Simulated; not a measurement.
# ThS (antiNiAs): from the first guess to the electronic structure

What volume does ThS (antiNiAs) take, and is it a metal or an insulator at this level? The pressure is brought towards zero step by step, and the electronic structure follows. The cell was built by placing the elements on the sites of a structure type; the runs don't test whether it is the stable form.

Method: DFT PBEsol, scalar-relativistic, plane waves, PAW.

1 further run of the same task is left out (set aside as unsound or not needed).

**1. The system as given**

It takes space group P6_3/mmc (No. 194, hexagonal). The conventional cell has a = 4.524 Å, b = 4.524 Å, c = 6.306 Å, α = 90.00°, β = 90.00°, γ = 120.00°. Th (site symmetry -6m2) is surrounded by 6 S at 3.05 Å. S (site symmetry -3m) is surrounded by 6 Th at 3.05 Å.

Coordinates:

```cif
data_structure
_symmetry_space_group_name_H-M 'P 1'
_symmetry_Int_Tables_number 1
_cell_length_a 4.5244
_cell_length_b 4.5244
_cell_length_c 6.3059
_cell_angle_alpha 90.000
_cell_angle_beta 90.000
_cell_angle_gamma 120.000
_cell_volume 111.79
loop_
_atom_site_label
_atom_site_type_symbol
_atom_site_fract_x
_atom_site_fract_y
_atom_site_fract_z
_atom_site_occupancy
Th1 Th 0.33333 0.66667 0.25000 1
Th2 Th 0.66667 0.33333 0.75000 1
S1 S 0.00000 0.00000 0.00000 1
S2 S 0.00000 0.00000 0.50000 1
```

**2. The first run (PBEsol, 6×6×4 mesh)**

The input, input.yaml:

```yaml
crystal:
  lattice:
    - [4.5243902491, 0.0, 0.0]
    - [-2.2621951245, 3.9182368924, 0.0]
    - [0.0, 0.0, 6.3058923505]
  atoms:
    - { symbol: Th, position: [0.3333333333, 0.6666666667, 0.25] }
    - { symbol: Th, position: [0.6666666667, 0.3333333333, 0.75] }
    - { symbol: S, position: [0.0, 0.0, 0.0] }
    - { symbol: S, position: [0.0, 0.0, 0.5] }
basis:
  ecutwfc: 420
  ecutrho_ratio: 4
kpoints:
  mp_grid: { grid: [6, 6, 4] }
hamiltonian:
  xc: pbesol
scf:
  occupations: { method: gaussian, width: 0.05 }
output:
  forces: true
  stress: true
  eigenvalues: true
```

On the command line:

```sh
dft run input.yaml --threads 4 --pin off --max-ram 4096MiB --backend cpu --events-out ev --progress --plain --runs-dir out
```

Log (excerpt; [...] marks lines left out):

```text
Warning: RAYON_NUM_THREADS=4 ignored (pool sized by the plan → 4); use --threads N
[...]
Pseudopotentials: kind: paw
Pseudopotential: Th, paw, valence charge 12, recommended cutoff 420 eV (normal), Th.paw
Pseudopotential: S, paw, valence charge 6, recommended cutoff 420 eV (normal), S.paw
Functional definition: PBEsol
[...]
Crystal: 4 atoms, lattice volume = 111.789 Å³
Basis set: ecut = 420 eV, 2175 PW (Γ), exchange–correlation on 64×64×90 points (8 copies of the dense FFT grid, shifted against one another)
Bands: 22, of which v1, the nominal top of the filled ones, is band 18 counted from 1 (17 counted from 0)
Symmetry: 24 space group operations
Space group: P63/mmc (ITA 194), of the structure as read, at distance tolerance 4.8e-5 Å
[...]
SCF converged after 6 iterations
Free energy (F): -27887.506214 eV
[...]
E sigma→0 (E₀):  -27887.497593 eV
Entropy (-TS):   -0.017241 eV (-4.310 meV/atom)
Fermi energy:    11.930133 eV
[...]
--- Forces (eV/Å), atoms counted from 1 ---
  atom   1  Th     0.00000000    -0.00000000     0.00000000
  atom   2  Th    -0.00000000     0.00000000     0.00000000
  atom   3  S     -0.00000000    -0.00000000     0.00000000
  atom   4  S     -0.00000000     0.00000000    -0.00000000
[...]
--- Stress (GPa, compression-positive) ---
      -18.643075       0.000000       0.000000
        0.000000     -18.643075       0.000000
        0.000000       0.000000      -4.186908
  P = ⅓ Tr σ = -13.8244 GPa (-138.244 kbar)
--- Band table (eV; the first three rows and the last of 21) ---
[... band rows left out ...]
[...]
```

Run time: 1.5 s. Hardware: 4 threads of Arm Neoverse V2, shared host; peak memory 0.5 GiB.

In short: volume 27.947 Å³/atom, pressure -13.82 GPa, a metal on this mesh.

**3. Shape and atoms relaxed at this volume (PBEsol, 6×6×4 mesh)**

Changes to input.yaml since step 2:

```diff
@@ -23 +23,5 @@
   eigenvalues: true
+relax:
+  f_tol: 0.04
+  max_steps: 40
+  cell: { stress_tol: 0.4, fix: [volume] }
```

On the command line:

```sh
dft run input.yaml --threads 4 --pin off --max-ram 4096MiB --backend cpu --events-out ev --progress --plain --runs-dir out
```

Log:

```text
Warning: RAYON_NUM_THREADS=4 ignored (pool sized by the plan → 4); use --threads N
Engine: dft, aarch64-unknown-linux-gnu
[... 4 set-up lines as earlier in the session ...]
  exchange = pbesol_x
  correlation = pbesol_c
Crystal: 4 atoms, lattice volume = 111.789 Å³
Basis set: ecut = 420 eV, 2175 PW (Γ), exchange–correlation on 64×64×90 points (8 copies of the dense FFT grid, shifted against one another)
Bands: 22, of which v1, the nominal top of the filled ones, is band 18 counted from 1 (17 counted from 0)
[... 2 set-up lines as earlier in the session ...]
k-points: 21 of 144
Non-local potential: Th, projectors of the file, l = 0: 3, l = 1: 2, l = 2: 2, l = 3: 3
Non-local potential: S, projectors of the file, l = 0: 2, l = 1: 2, l = 2: 2
PAW form: soft (Blöchl's): semilocal exchange-correlation on the pseudo side does not see the compensation charge
PAW frozen core: Th, regenerated for the run's functional, and the local potential with it (the file was generated under x = pbe(κ = 0.804, μ = 0.2195149727645171), c = pbe(β = 0.06672455060314922))
PAW frozen core: S, regenerated for the run's functional, and the local potential with it (the file was generated under x = pbe(κ = 0.804, μ = 0.2195149727645171), c = pbe(β = 0.06672455060314922))
PAW one-centre angular grid: Th, 590 points (default); XC on 64 Gauss nodes
PAW one-centre angular grid: S, 110 points (default); XC on 64 Gauss nodes
Initial density: superposition of atomic densities (neutral atoms: chi_scale 0, normalization atom), corrected by the library's trained network
Initial wavefunctions: pseudopotential atomic-orbital guess
Functional: x = pbesol(κ = 0.804, μ = 0.12345679012345678), c = pbesol(β = 0.046)
SCF iter   1: F=—  HF=-27887.510072 eV  |F-HF|=—  |Δ(HF+E_count)|=         —  Δρ=4.66e-3  dr2=2.84e-2  ethr=1.77e-3  ⟨swp⟩=5.8  Hψ=4712  notcnv=0
automatic band count: the SCF goes on with 26 bands, as 22 were too few: the levels above may hold too much charge
preconditioner: auto → Kerker (q_TF=auto, 2.259 Å⁻¹)  [metal: Δε(μ)=0.005 eV  Ē_g=11.302 eV  σ=0.050 eV  W_gap=0.05  n_scr=22 (ndim 8)  ℏωp=19.9 eV  f_vac=0.000  D(μ)=13.96/eV (n_scr^D=206)]
SCF iter   2: F=—  HF=-27887.505657 eV  |F-HF|=—  |Δ(HF+E_count)|=   4.41e-3  Δρ=2.28e-3  dr2=4.41e-3  ethr=7.89e-5  ⟨swp⟩=2.4  Hψ=916  notcnv=0  defer=13
SCF iter   3: F=—  HF=-27887.506163 eV  |F-HF|=—  |Δ(HF+E_count)|=   5.05e-4  Δρ=6.17e-4  dr2=2.78e-4  ethr=1.22e-5  ⟨swp⟩=2.1  Hψ=635  notcnv=0  defer=13
SCF iter   4: F=—  HF=-27887.506237 eV  |F-HF|=—  |Δ(HF+E_count)|=   7.41e-5  Δρ=7.62e-5  dr2=4.58e-6  ethr=7.73e-7  ⟨swp⟩=2.6  Hψ=766  notcnv=0  defer=13
SCF iter   5: F=—  HF=-27887.506214 eV  |F-HF|=—  |Δ(HF+E_count)|=   2.28e-5  Δρ=1.49e-5  dr2=2.53e-7  ethr=1.27e-8  ⟨swp⟩=2.4  Hψ=827  notcnv=0  defer=13
SCF iter   6: F=-27887.506214 eV  HF=-27887.506214 eV  |F-HF|=2.37e-9  |Δ(HF+E_count)|=   3.42e-8  Δρ=3.19e-6  dr2=1.24e-8  ethr=2.78e-10  ⟨swp⟩=11.8  Hψ=2817  notcnv=0
SCF 1 converged in 6 iterations: F = -27887.506214 eV  dr2 = 1.24e-8
relax step   1: F+E_penalty+E_count = -27887.50621386 eV  Δ(F+E_penalty+E_count) = +0.000e0 eV  max|allowed force component| = 3.469e-17 eV/Å  Δτ_max = 0.0000 Å  P = -13.824 GPa  Ω = 111.789 Å³  fix = [volume]  reactions: volume -13.824 GPa  (6 SCF iters, dr2 threshold 1.00e-7 eV, accepted)
[... from here on, the SCF cycles and remarks between the steps are left out ...]
relax step   2: F+E_penalty+E_count = -27887.90136987 eV  Δ(F+E_penalty+E_count) = -3.952e-1 eV  max|allowed force component| = 1.110e-16 eV/Å  Δτ_max = 0.0000 Å  P = -14.365 GPa  Ω = 111.789 Å³  energy of the carried Pulay correction = -4.539e-6 eV  fix = [volume]  reactions: volume -14.365 GPa  (6 SCF iters, dr2 threshold 4.00e-7 eV, accepted)
relax step   3: F+E_penalty+E_count = -27888.11859172 eV  Δ(F+E_penalty+E_count) = -2.172e-1 eV  max|allowed force component| = 1.850e-16 eV/Å  Δτ_max = 0.0000 Å  P = -14.865 GPa  Ω = 111.789 Å³  energy of the carried Pulay correction = -9.203e-6 eV  fix = [volume]  reactions: volume -14.865 GPa  (5 SCF iters, dr2 threshold 4.00e-7 eV, accepted)
relax step   4: F+E_penalty+E_count = -27888.20138932 eV  Δ(F+E_penalty+E_count) = -8.280e-2 eV  max|allowed force component| = 1.249e-16 eV/Å  Δτ_max = 0.0000 Å  P = -14.928 GPa  Ω = 111.789 Å³  energy of the carried Pulay correction = -1.341e-5 eV  fix = [volume]  reactions: volume -14.928 GPa  (6 SCF iters, dr2 threshold 4.00e-7 eV, accepted)
relax step   5: F+E_penalty+E_count = -27888.23068758 eV  Δ(F+E_penalty+E_count) = -2.930e-2 eV  max|allowed force component| = 1.183e-30 eV/Å  Δτ_max = 0.0000 Å  P = -15.224 GPa  Ω = 111.789 Å³  energy of the carried Pulay correction = -1.821e-5 eV  fix = [volume]  reactions: volume -15.224 GPa  (6 SCF iters, dr2 threshold 4.00e-7 eV, accepted)
relax step   6: F+E_penalty+E_count = -27888.23313700 eV  Δ(F+E_penalty+E_count) = -2.449e-3 eV  max|allowed force component| = 1.434e-16 eV/Å  Δτ_max = 0.0000 Å  P = -15.119 GPa  Ω = 111.789 Å³  energy of the carried Pulay correction = -1.697e-5 eV  fix = [volume]  reactions: volume -15.119 GPa  (4 SCF iters, dr2 threshold 4.00e-7 eV, accepted)
relax step   7: F+E_penalty+E_count = -27888.24901573 eV  Δ(F+E_penalty+E_count) = -1.588e-2 eV  max|allowed force component| = 1.295e-16 eV/Å  Δτ_max = 0.0000 Å  P = -14.889 GPa  Ω = 111.789 Å³  fix = [volume]  reactions: volume -14.889 GPa  stress off target by 5.13e-1 GPa on what of the cell is left free  SCF on the basis re-selected at this cell (its energy is not comparable with the rows above)  (5 SCF iters)
relax step   8: F+E_penalty+E_count = -27888.25153418 eV  Δ(F+E_penalty+E_count) = -2.518e-3 eV  max|allowed force component| = 2.961e-16 eV/Å  Δτ_max = 0.0000 Å  P = -14.926 GPa  Ω = 111.789 Å³  energy of the carried Pulay correction = -8.070e-6 eV  fix = [volume]  reactions: volume -14.926 GPa  (4 SCF iters, dr2 threshold 4.00e-7 eV, accepted)
relax step   9: F+E_penalty+E_count = -27888.25154135 eV  Δ(F+E_penalty+E_count) = -7.173e-6 eV  max|allowed force component| = 1.110e-16 eV/Å  Δτ_max = 0.0000 Å  P = -14.926 GPa  Ω = 111.789 Å³  fix = [volume]  reactions: volume -14.926 GPa  stress off target by 6.33e-2 GPa on what of the cell is left free  SCF on the basis re-selected at this cell (its energy is not comparable with the rows above)  (3 SCF iters)
basis re-selected at this cell: Δ(F+E_penalty+E_count) = -7.173e-6 eV, ΔP = +0.000 GPa vs the last step (what re-selecting the basis moved, of the pressure what is left beyond the Pulay correction that the steps carried, after the strain that the cell walked since its last selection, with what the two solves' SCF thresholds leave and, on support functions, any second-order correction that the steps lacked; it is no measure of the basis error at this ecutwfc). The dense FFT grid was sized anew with the basis: this SCF ran on 30×30×54 points, the steps before it on 30×30×50, so part of this shift can come from that change (see relax.cell in the input reference). This SCF's stress stands 6.33e-2 GPa from its target on what of the cell is left free (relax.cell.stress_tol is 4.00e-1 GPa) and its largest allowed force component is 1.11e-16 eV/Å (relax.f_tol is 4.00e-2 eV/Å): within both
SCF converged after 3 iterations
Free energy (F): -27888.251541 eV
Harris-Foulkes:  -27888.251541 eV  (|F-HF|=6.62e-10)
Internal energy: -27888.247924 eV  (E = F + TS)
E sigma→0 (E₀):  -27888.249733 eV
Entropy (-TS):   -0.003617 eV (-0.904 meV/atom)
Fermi energy:    11.955242 eV
--- Per-component energies (eV) ---
  E_band       = -64.220435
  E_kinetic    = 654.077796
  E_local      = -965.619008  (includes V_loc(G=0)·N_el)
  E_nonlocal   = 378.398087
  E_hartree    = 250.316991
  E_xc         = -959.689130
  E_vxc        = -524.680060  (∫ρ·V_xc dr)
  E_paw        = -24917.541071  (= ΣΔE_a)
  E_vpaw       = -107.031678  (= ΣTr[D̂ρ^β])
  E_aug_tail   = 0.000002  (compensation charges beyond the density's cutoff)
  E_ewald      = -2328.590148
  E_core_change = 0.398556  (= ΣΔE_core)
  E_smearing   = -0.003617  (= −TS)
  E_closure    = 0.000000  (closes the sum)
  Σ components = -27888.251541   (vs F -27888.251541, Δ=0.00e0)
--- Forces (eV/Å), atoms counted from 1 ---
  atom   1  Th     0.00000000     0.00000000     0.00000000
  atom   2  Th    -0.00000000    -0.00000000     0.00000000
  atom   3  S     -0.00000000     0.00000000     0.00000000
  atom   4  S     -0.00000000     0.00000000    -0.00000000
  max |Σ_I F_I| component: 5.26e-31 eV/Å
--- Stress (GPa, compression-positive) ---
      -14.957933      -0.000000       0.000000
        0.000000     -14.957933       0.000000
        0.000000       0.000000     -14.862985
  P = ⅓ Tr σ = -14.9263 GPa (-149.263 kbar)
--- Band table (eV; the first three rows and the last of 21) ---
  k-point 0: bands = ["-28.5018", "-28.4879", "-7.0205", "-6.3189", "-6.0916", "-6.0916", "-6.0675", "-6.0675", "-2.2937", "-0.9224", "5.4949", "7.7729", "7.7729", "7.8595", "7.8595", "8.6565", "10.8207", "11.0295", "11.8905", "12.0353", "12.0353", "12.6338", "12.6338", "13.1319", "13.1319", "13.2371"]
[... 3 lines left out ...]
--- Relaxed structure (7 steps of the walk, 7 accepted, 2 SCFs on fresh bases) ---
  F+E_penalty+E_count = -27888.25154135 eV   max|allowed force component| = 1.110e-16 eV/Å   (the final SCF, on the basis selected at the relaxed cell)
  cell:  # Å, volume = 111.7885 Å³
    - [4.14244925199188, -2.6430523634732898e-11, 0.0]
    - [-2.0712246259730502, 3.5874662861260287, 0.0]
    - [0.0, 0.0, 7.52232814405491]
  atoms:
    - { symbol: Th, position: [0.3333333333333333, 0.6666666666666667, 0.24999999999999997] }
    - { symbol: Th, position: [0.6666666666666667, 0.33333333333333326, 0.7499999999999999] }
    - { symbol: S, position: [-1.6582521668016165e-34, -2.108201757322374e-34, -1.1754827153159293e-49] }
    - { symbol: S, position: [-1.658043738448841e-34, -2.005799729037726e-34, 0.49999999999999994] }
```

Run time: 12 s. Hardware: 4 threads of Arm Neoverse V2, shared host; peak memory 0.51 GiB.

Step by step:

```tsv
step	energy from step 1 (meV/atom)	largest force component (eV/Å)	pressure (GPa)	volume (Å³/atom)
1	0.0	0.000	-13.82	27.947
2	-98.8	0.000	-14.37	27.947
3	-153.1	0.000	-14.86	27.947
4	-173.8	0.000	-14.93	27.947
5	-181.1	0.000	-15.22	27.947
6	-181.7	0.000	-15.12	27.947
7	-185.7	0.000	-14.89	27.947
8	-186.3	0.000	-14.93	27.947
9	-186.3	0.000	-14.93	27.947
```

Step 1 is the start. Step 7 repeats a cell on a basis chosen anew, so the energy can jump there without a move. Step 9 repeats the geometry before it on a plane-wave basis chosen anew for the final cell, which leaves the energy as it was. The run keeps the 24 symmetry operations that it found, so it can't reach a distortion that breaks them.

This gives: volume 27.947 Å³/atom, pressure -14.93 GPa, no gap.

[end of part 1 of 4]
